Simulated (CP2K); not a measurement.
# C2H8OSi (SMILES CC[SiH2]O) at PM3

What is the energy change on altering one bond length of C2H8OSi at PM3? 

The calculation is run with CP2K 2026.2.

1 further run of the same task is left out (set aside as unsound or not needed).

## (1) The molecule

C2H8OSi has 12 atoms, charge 0, and is taken as a singlet. SMILES: `CC[SiH2]O`. The shape is that of a PBE0-D4/def2-TZVP optimisation. This is one conformer, not always the lowest.

Bond lengths: C1–C2 1.526 Å, C2–Si3 1.868 Å, Si3–O4 1.653 Å, C1–H5 1.094 Å, C1–H6 1.093 Å, C1–H7 1.093 Å, C2–H8 1.096 Å, C2–H9 1.097 Å, Si3–H10 1.494 Å, Si3–H11 1.484 Å, O4–H12 0.957 Å. Some angles: C1–C2–Si3 113.6°, C2–Si3–O4 112.4°, C1–C2–H8 110.5°, C1–C2–H9 110.5°, Si3–C2–H8 108.4°, Si3–C2–H9 107.5°, C2–C1–H5 111.5°, C2–C1–H6 111.3°, C2–C1–H7 111.8°, C2–Si3–H10 108.7°.

## (2) The energy at PM3

molecule.xyz reads:

```xyz
12

C     -1.462000    -0.315100    -0.130400
C     -0.193100    -0.595200     0.670600
Si     1.348100     0.138200    -0.088600
O      1.258000     1.782700    -0.229600
H     -1.384700    -0.701300    -1.150800
H     -1.659100     0.758300    -0.198700
H     -2.341400    -0.775300     0.326800
H     -0.292100    -0.210900     1.691700
H     -0.031100    -1.675800     0.767200
H      1.555800    -0.473500    -1.435500
H      2.530600    -0.124900     0.769100
H      0.748100     2.137600    -0.957900
```

gas.inp reads:

```
&GLOBAL
    PROJECT_NAME gas
    RUN_TYPE ENERGY
    PRINT_LEVEL MEDIUM
&END GLOBAL

&FORCE_EVAL
    METHOD QS
    &DFT
        &QS
            METHOD PM3
            EPS_DEFAULT 1.0E-10
            &SE
                &COULOMB
                    CUTOFF [angstrom] 50
                    RC_RANGE [angstrom] 0
                &END COULOMB
                &EXCHANGE
                    CUTOFF [angstrom] 50
                    RC_RANGE [angstrom] 0
                &END EXCHANGE
            &END SE
        &END QS
        &POISSON
            PERIODIC NONE
            POISSON_SOLVER ANALYTIC
        &END POISSON
        &SCF
            SCF_GUESS ATOMIC
            EPS_SCF 1.0E-06
            MAX_SCF 40
            &OT
                MINIMIZER CG
                PRECONDITIONER FULL_SINGLE_INVERSE
            &END OT
            &OUTER_SCF
                EPS_SCF 1.0E-06
                MAX_SCF 10
            &END OUTER_SCF
        &END SCF
        &PRINT
            &MOMENTS
                PERIODIC F
                REFERENCE COM
                MAX_MOMENT 1
            &END MOMENTS
            &MO_CUBES
                NLUMO 3
                NHOMO -1
                WRITE_CUBE F
            &END MO_CUBES
            &HIRSHFELD OFF
            &END HIRSHFELD
        &END PRINT
    &END DFT
    &SUBSYS
        &CELL
            ABC 14.9 13.8 13.1
            PERIODIC NONE
        &END CELL
        &TOPOLOGY
            COORD_FILE_NAME molecule.xyz
            COORD_FILE_FORMAT XYZ
            &CENTER_COORDINATES
            &END CENTER_COORDINATES
        &END TOPOLOGY
    &END SUBSYS
&END FORCE_EVAL
```

Command:

```console
$ OMP_NUM_THREADS=1 cp2k.psmp -i gas.inp -o gas.out
```

Output:

```text
CP2K| version string:                                       CP2K version 2026.2
[...]
 GLOBAL| Method name                                                        CP2K
[...]
 GLOBAL| Run type                                                         ENERGY
[...]
                             - Atoms:                                         12
[...]
                             - Spherical basis functions:                     24
[...]
 Number of electrons:                                                         26
[...]
     1 OT CG       0.80E-01    0.0     0.31725214       -21.3202619349 -2.13E+01
[...]
    12 OT CG       0.25E+00    0.0     0.00000054       -26.7541333063 -6.40E-11
  *** SCF run converged in    12 steps ***
  Core-core repulsion energy [eV]:                           1575.30858984902443
  Core Hamiltonian energy [eV]:                             -1116.50242251987970
  Two-electron integral energy [eV]:                        -2373.64631695033768
  Electronic energy [eV]:                                   -2303.32558099504831
  Total energy [eV]:                                         -728.01699114602400
  Atomic reference energy [eV]:                               724.35561327913092
  Heat of formation [kcal/mol]:                               -84.43338611978466
[...]
 SE_DIPOLE| Moment [Debye]          0.84359214       0.78595342       0.71365704
 SE_DIPOLE| Derivative [a.u.]       0.00000000       0.00000000       0.00000000
 *** WARNING in qs_scf_post_se.F:140 :: Printing of MO cube files not ***
 *** implemented for Semi-Empirical method.                           ***
 ENERGY| Total FORCE_EVAL ( QS ) energy [hartree]            -26.754133306256527
[...]
```

It took 2.2 s on 1 thread of Intel Xeon at 2.70GHz, shared host; peak memory 0.19 GiB.

## (3) The distorted shape at the same level

molecule.xyz reads:

```xyz
12

C     -2.477139    -0.091016    -0.771212
C     -0.193100    -0.595200     0.670600
Si     1.348100     0.138200    -0.088600
O      1.258000     1.782700    -0.229600
H     -2.399839    -0.477216    -1.791612
H     -2.674239     0.982384    -0.839512
H     -3.356539    -0.551216    -0.314012
H     -0.292100    -0.210900     1.691700
H     -0.031100    -1.675800     0.767200
H      1.555800    -0.473500    -1.435500
H      2.530600    -0.124900     0.769100
H      0.748100     2.137600    -0.957900
```

calc.inp reads:

```
&FORCE_EVAL
   METHOD Quickstep
   &DFT
      &QS
         METHOD PM3
         EPS_DEFAULT 1.0E-10
         &SE
            &COULOMB
               CUTOFF [angstrom] 50
               RC_RANGE [angstrom] 0
            &END COULOMB
            &EXCHANGE
               CUTOFF [angstrom] 50
               RC_RANGE [angstrom] 0
            &END EXCHANGE
         &END SE
      &END QS
      &POISSON
         PERIODIC NONE
         POISSON_SOLVER ANALYTIC
      &END POISSON
      &SCF
         SCF_GUESS ATOMIC
         EPS_SCF 1.0E-06
         MAX_SCF 40
         &OT
            MINIMIZER CG
            PRECONDITIONER FULL_SINGLE_INVERSE
         &END OT
         &OUTER_SCF
            EPS_SCF 1.0E-06
            MAX_SCF 10
         &END OUTER_SCF
      &END SCF
      &PRINT
         &MOMENTS
            PERIODIC F
            REFERENCE COM
            MAX_MOMENT 1
         &END MOMENTS
         &MO_CUBES
            NLUMO 3
            NHOMO -1
            WRITE_CUBE F
         &END MO_CUBES
         &HIRSHFELD OFF
         &END HIRSHFELD
      &END PRINT
   &END DFT
   &SUBSYS
      &CELL
         ABC 15.9 13.8 13.5
         PERIODIC NONE
      &END CELL
      &TOPOLOGY
         COORD_FILE_NAME molecule.xyz
         COORD_FILE_FORMAT XYZ
         &CENTER_COORDINATES
         &END CENTER_COORDINATES
      &END TOPOLOGY
   &END SUBSYS
&END FORCE_EVAL
&GLOBAL
   PROJECT calc
   RUN_TYPE ENERGY
   PRINT_LEVEL MEDIUM
&END GLOBAL
```

Command:

```console
$ OMP_NUM_THREADS=1 cp2k.psmp calc.inp > calc.out
```

Output:

```text
CP2K| version string:                                       CP2K version 2026.2
[...]
 GLOBAL| Method name                                                        CP2K
[...]
 GLOBAL| Run type                                                         ENERGY
[...]
                             - Atoms:                                         12
[...]
                             - Spherical basis functions:                     24
[...]
 Number of electrons:                                                         26
[...]
     1 OT CG       0.80E-01    0.0     0.31199684       -21.3989096548 -2.14E+01
[...]
    18 OT CG       0.18E+00    0.0     0.00000084       -26.4592035775 -8.73E-11
  *** SCF run converged in    18 steps ***
  Core-core repulsion energy [eV]:                           1422.29779956068114
  Core Hamiltonian energy [eV]:                             -1104.56112966414753
  Two-electron integral energy [eV]:                        -2075.45642996310789
  Electronic energy [eV]:                                   -2142.28934464570148
  Total energy [eV]:                                         -719.99154508502033
  Atomic reference energy [eV]:                               724.35561327913092
  Heat of formation [kcal/mol]:                               100.63781130547302
[...]
 SE_DIPOLE| Moment [Debye]          0.03411669       0.81812197       0.43075691
 SE_DIPOLE| Derivative [a.u.]       0.00000000       0.00000000       0.00000000
 *** WARNING in qs_scf_post_se.F:140 :: Printing of MO cube files not ***
 *** implemented for Semi-Empirical method.                           ***
 ENERGY| Total FORCE_EVAL ( QS ) energy [hartree]            -26.459203577459583
[...]
```

Wall time 2.1 s (1 thread of Intel Xeon at 2.70GHz, shared host); peak memory 0.19 GiB.

## (4) What came out

Level: PM3.

| quantity | value |
| --- | --- |
| first shape: total energy | -26.75413 Eh |
| first shape: dipole moment | 1.36 D |
| first shape: heat of formation | -84.4 kcal/mol |
| distorted shape: total energy | -26.45920 Eh |
| distorted shape: dipole moment | 0.93 D |
| distorted shape: heat of formation | 100.6 kcal/mol |
| energy change with the C1–C2 bond stretched from 1.526 to 2.748 Å | 8.025 eV |

What this shows: One bond (distorted shape) is far stretched, which a spin-restricted single reference describes badly. With the C1–C2 bond stretched from 1.526 to 2.748 Å the energy rises by 8.03 eV (185 kcal/mol). The first shape isn't relaxed at this level, so the change isn't measured from a minimum. A restricted reference can't describe the breaking bond well at this length.
